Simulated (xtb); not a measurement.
**CH8NSi2 (SMILES [CH2][SiH](N)[SiH3]): GFN2-xTB**

What is the vertical ionisation energy of CH8NSi2 at GFN2-xTB? 

The calculation is run with xtb 6.7.1.

14 further runs of the same task are left out: 14 set aside as unsound or not needed.

### 1 Starting point

The species is CH8NSi2 (12 atoms), meant as a doublet with charge 0. As SMILES, `[CH2][SiH](N)[SiH3]`. The coordinates come from a GFN2-xTB relaxation. This is one conformer, not always the lowest.

Bond lengths: C1–Si2 1.825 Å, Si2–N3 1.732 Å, Si2–Si4 2.333 Å, C1–H5 1.076 Å, C1–H6 1.076 Å, Si2–H7 1.482 Å, N3–H8 1.007 Å, N3–H9 1.007 Å, Si4–H10 1.465 Å, Si4–H11 1.464 Å, Si4–H12 1.469 Å. Some angles: C1–Si2–N3 107.4°, C1–Si2–Si4 113.0°, N3–Si2–Si4 104.5°, C1–Si2–H7 109.3°, N3–Si2–H7 113.6°, Si4–Si2–H7 109.0°, Si2–C1–H5 121.7°, Si2–C1–H6 122.5°, Si2–N3–H8 118.9°, Si2–N3–H9 118.1°.

### 2 Energy and forces at GFN2-xTB

The input, .CHRG:

```
0
```

The input, .UHF:

```
1
```

The input, coord:

```
$coord
     -1.754213864229      3.255903626424      0.157489775226  c
      0.588120564506      0.785407971917      0.705075714359  si
     -0.509583546767     -1.072589651076      3.165782587541  n
      0.985265406857     -1.998574349404     -2.689892857576  si
     -1.406504257298      4.789907705350     -1.131964845912  h
     -3.693998833896      3.072165555327      0.739487627089  h
      3.077645761088      1.963690005144      1.212561665127  h
      0.417364911885     -2.679537158413      3.590876479275  h
     -1.039047012364     -0.205942353062      4.775319019668  h
      1.783599105467     -0.624459997883     -4.957148467380  h
     -1.352495884656     -3.332040691985     -3.327259684890  h
      2.903847649406     -3.953968456861     -2.240345909789  h
$end
```

Started as:

```console
xtb coord --grad --gfn2 -P 1 > out.txt
```

The program printed:

```text
* xtb version 6.7.1
[...]
          :  # basis functions                  36          :
[...]
          :  # electrons                        25          :
[...]
          :  Hamiltonian                  GFN2-xTB          :
[...]
          :  net charge                          0          :
          :  unpaired electrons                  1          :
[...]
   *** convergence criteria satisfied after 13 iterations ***
[...]
         ::                     SUMMARY                     ::
         :::::::::::::::::::::::::::::::::::::::::::::::::::::
         :: total energy             -12.511447894871 Eh    ::
         :: gradient norm              0.000548786935 Eh/a0 ::
         :: HOMO-LUMO gap              3.433567020366 eV    ::
         ::.................................................::
         :: SCC energy               -12.663854505740 Eh    ::
         :: -> isotropic ES            0.031829705121 Eh    ::
         :: -> anisotropic ES          0.005066488890 Eh    ::
         :: -> anisotropic XC          0.008174183515 Eh    ::
         :: -> dispersion             -0.007483456060 Eh    ::
         :: repulsion energy           0.152406610869 Eh    ::
         :: add. restraining           0.000000000000 Eh    ::
         :: total charge              -0.000000000000 e     ::
         :::::::::::::::::::::::::::::::::::::::::::::::::::::
[...]
        13        1.0000           -0.3148855              -8.5685 (HOMO)
        14                         -0.1887042              -5.1349 (LUMO)
[...]
     #   Z          covCN         q      C6AA      α(0)
     1   6 c        2.735    -0.207    33.472     9.472
     2  14 si       3.552     0.386   101.901    19.442
     3   7 n        2.541    -0.426    31.146     8.288
     4  14 si       3.689     0.381   100.222    19.177
     5   1 h        0.926     0.021     2.717     2.578
     6   1 h        0.926     0.035     2.518     2.482
     7   1 h        0.913    -0.108     5.857     3.786
     8   1 h        0.861     0.132     1.527     1.935
     9   1 h        0.861     0.139     1.479     1.905
    10   1 h        0.918    -0.128     6.668     4.039
    11   1 h        0.918    -0.107     5.824     3.774
    12   1 h        0.917    -0.116     6.175     3.887
[...]
     #   Z sym  total        # sym  WBO       # sym  WBO       # sym  WBO
 ---------------------------------------------------------------------------
     1   6 c    3.441 --     2 si   1.206     5 h    0.993     6 h    0.986
                             4 si   0.134
     2  14 si   3.975 --     1 c    1.206     3 n    1.108     7 h    0.860
                             4 si   0.719
     3   7 n    3.160 --     2 si   1.108     8 h    0.976     9 h    0.974
     4  14 si   3.600 --    10 h    0.900    11 h    0.899    12 h    0.896
                             2 si   0.719     1 c    0.134
     5   1 h    1.000 --     1 c    0.993
     6   1 h    0.999 --     1 c    0.986
     7   1 h    0.988 --     2 si   0.860
     8   1 h    0.982 --     3 n    0.976
     9   1 h    0.980 --     3 n    0.974
    10   1 h    0.983 --     4 si   0.900
[...]
molecular dipole:
                 x           y           z       tot (Debye)
 q only:        0.181      -0.166       0.128
   full:        0.209      -0.181       0.352       1.137
molecular quadrupole (traceless):
[...]
          | TOTAL ENERGY              -12.511447894871 Eh   |
          | GRADIENT NORM               0.000548786935 Eh/α |
          | HOMO-LUMO GAP               3.433567020366 eV   |
           -------------------------------------------------
[...]
```

Standard error:

```text
normal termination of xtb
```

Wall time 0.029 s (1 thread of Intel Xeon 6975P-C (Granite Rapids), shared host).

### 3 The singlet cation

The input, .CHRG:

```
1
```

The input, .UHF:

```
0
```

The input, mol.coord:

```
$coord
     -1.754213864229      3.255903626424      0.157489775226  c
      0.588120564506      0.785407971917      0.705075714359  si
     -0.509583546767     -1.072589651076      3.165782587541  n
      0.985265406857     -1.998574349404     -2.689892857576  si
     -1.406504257298      4.789907705350     -1.131964845912  h
     -3.693998833896      3.072165555327      0.739487627089  h
      3.077645761088      1.963690005144      1.212561665127  h
      0.417364911885     -2.679537158413      3.590876479275  h
     -1.039047012364     -0.205942353062      4.775319019668  h
      1.783599105467     -0.624459997883     -4.957148467380  h
     -1.352495884656     -3.332040691985     -3.327259684890  h
      2.903847649406     -3.953968456861     -2.240345909789  h
$end
```

Started as:

```console
xtb mol.coord --gfn 2 --grad > out.txt
```

The program printed, cut to the lines that bear on the results:

```text
* xtb version 6.7.1
[...]
          :  # basis functions                  36          :
[...]
          :  # electrons                        24          :
[...]
          :  Hamiltonian                  GFN2-xTB          :
[...]
          :  net charge                          1          :
          :  unpaired electrons                  0          :
[...]
   *** convergence criteria satisfied after 16 iterations ***
[...]
         ::                     SUMMARY                     ::
         :::::::::::::::::::::::::::::::::::::::::::::::::::::
         :: total energy             -12.087243155580 Eh    ::
         :: gradient norm              0.063412580242 Eh/a0 ::
         :: HOMO-LUMO gap              0.829062700460 eV    ::
         ::.................................................::
         :: SCC energy               -12.239649766449 Eh    ::
         :: -> isotropic ES            0.115020087798 Eh    ::
         :: -> anisotropic ES         -0.007569200523 Eh    ::
         :: -> anisotropic XC          0.008310654967 Eh    ::
         :: -> dispersion             -0.005974237565 Eh    ::
         :: repulsion energy           0.152406610869 Eh    ::
         :: add. restraining           0.000000000000 Eh    ::
         :: total charge               1.000000000000 e     ::
         :::::::::::::::::::::::::::::::::::::::::::::::::::::
[...]
        12        2.0000           -0.5602162             -15.2443 (HOMO)
        13        0.0000           -0.5297487             -14.4152 (LUMO)
[...]
molecular dipole:
                 x           y           z       tot (Debye)
 q only:        0.397      -0.124      -0.351
   full:        0.490      -0.101      -0.311       1.498
molecular quadrupole (traceless):
[...]
          | TOTAL ENERGY              -12.087243155580 Eh   |
          | GRADIENT NORM               0.063412580242 Eh/α |
          | HOMO-LUMO GAP               0.829062700460 eV   |
           -------------------------------------------------
[...]
```

Standard error:

```text
normal termination of xtb
```

Wall time 0.03 s (1 thread of Intel Xeon 6975P-C (Granite Rapids), shared host).

### 4 Results

At GFN2-xTB:

| quantity | value |
| --- | --- |
| doublet CH8NSi2: total energy | -12.51145 Eh |
| doublet CH8NSi2: dipole moment | 1.14 D |
| doublet CH8NSi2: HOMO energy (partly filled) | -8.57 eV |
| doublet CH8NSi2: LUMO energy | -5.13 eV |
| doublet CH8NSi2: dispersion energy | -19.65 kJ/mol |
| doublet CH8NSi2: largest force on an atom | 0.017 eV/Å |
| doublet CH8NSi2: mean polarisability (D4 model) | 80.8 bohr³ |
| singlet cation: total energy | -12.08724 Eh |
| singlet cation: HOMO energy | -15.24 eV |
| singlet cation: LUMO energy | -14.42 eV |
| singlet cation: HOMO–LUMO gap | 0.83 eV |
| singlet cation: dispersion energy | -15.69 kJ/mol |
| singlet cation: largest force on an atom | 2.101 eV/Å |
| singlet cation: mean polarisability (D4 model) | 74.1 bohr³ |
| vertical ionisation energy (to the singlet cation) | 11.543 eV |

In words: Removing an electron at fixed nuclei costs 11.54 eV (1114 kJ/mol). Only the singlet of the ionised species was computed; a triplet could lie lower. No empirical shift is applied, and without it xTB methods put this difference several eV too high. Mulliken charges (doublet CH8NSi2) run from -0.43 on N3 to +0.39 on Si2. Mulliken charges (singlet cation) run from -0.38 on N3 to +0.48 on Si4.
